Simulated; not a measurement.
# SiH₄SeSO: two torsions

The runs use an electronic-structure code; RKS PBE0-D4/def2-SVP.

### 1 The starting structure

8 atoms, charge 0, spin multiplicity 1.

Atoms are counted from 1 here; the program's logs count them from 0.

Bond lengths: O1–Si2 1.673 Å, O1–H5 0.975 Å, Si2–S3 2.163 Å, Si2–Se4 2.302 Å, Si2–H6 1.495 Å, S3–H7 1.363 Å, Se4–H8 1.487 Å. Angles: Si2–O1–H5 114.8°, O1–Si2–S3 108.3°, O1–Si2–Se4 115.4°, O1–Si2–H6 103.8°, S3–Si2–Se4 104.7°, S3–Si2–H6 114.9°, Se4–Si2–H6 110.0°, Si2–S3–H7 93.7°, Si2–Se4–H8 92.5°.

Geometry (Å):

```xyz
8
H4OSSeSi
O    -0.8809    1.4644   -0.6446
Si   -0.0168    0.3290    0.2283
S     2.0741    0.5218   -0.2901
Se   -0.5326   -1.8682   -0.2267
H    -0.8443    1.3518   -1.6121
H    -0.3453    0.6472    1.6518
H     2.4086   -0.6879    0.2417
H    -1.7705   -1.8152    0.5959
```

This geometry comes from a loose relaxation at PBE in a small basis, which is not shown.

### 3 The grid

- dihedral O1–Si2–Se4–H8: 10 values from −180 to 144 °, periodic
- dihedral H5–O1–Si2–S3: 10 values from −180 to 144 °, periodic

Nothing else is relaxed (all other coordinates rigid). Energies count from the relaxed molecule at the same level. Points are written as (first, second).

(The set-up runs are not shown.)

### 4 Grid point (72°, −144°)

input.yaml

```yaml
crystal:
  periodic: [false, false, false]
  atoms:
    - { symbol: O, position_ang: [-0.867673, 1.440875, -0.643481] }
    - { symbol: Si, position_ang: [-0.012284, 0.324291, 0.227671] }
    - { symbol: S, position_ang: [-1.083442, -0.068812, 2.043961] }
    - { symbol: Se, position_ang: [2.057553, 1.015488, 0.898261] }
    - { symbol: H, position_ang: [-0.86083, 1.340826, -1.601361] }
    - { symbol: H, position_ang: [0.114194, -0.842164, -0.679406] }
    - { symbol: H, position_ang: [-0.042166, -0.686783, 2.643942] }
    - { symbol: H, position_ang: [1.50661, 1.941296, 1.902432] }
basis:
  gaussian: { orbitals: def2-SVP }
hamiltonian:
  xc: pbe0
  dispersion: d4
output:
  forces: true
```

Launch:

```bash
$ dft run input.yaml --threads 1 --pin off --max-ram 2560MiB --backend cpu --events-out ev --progress --plain --runs-dir out
```

Q: Estimate wall time and peak memory on 1 thread of Arm Neoverse V1, shared host.

About 4.9 s, with a peak of 0.21 GiB.
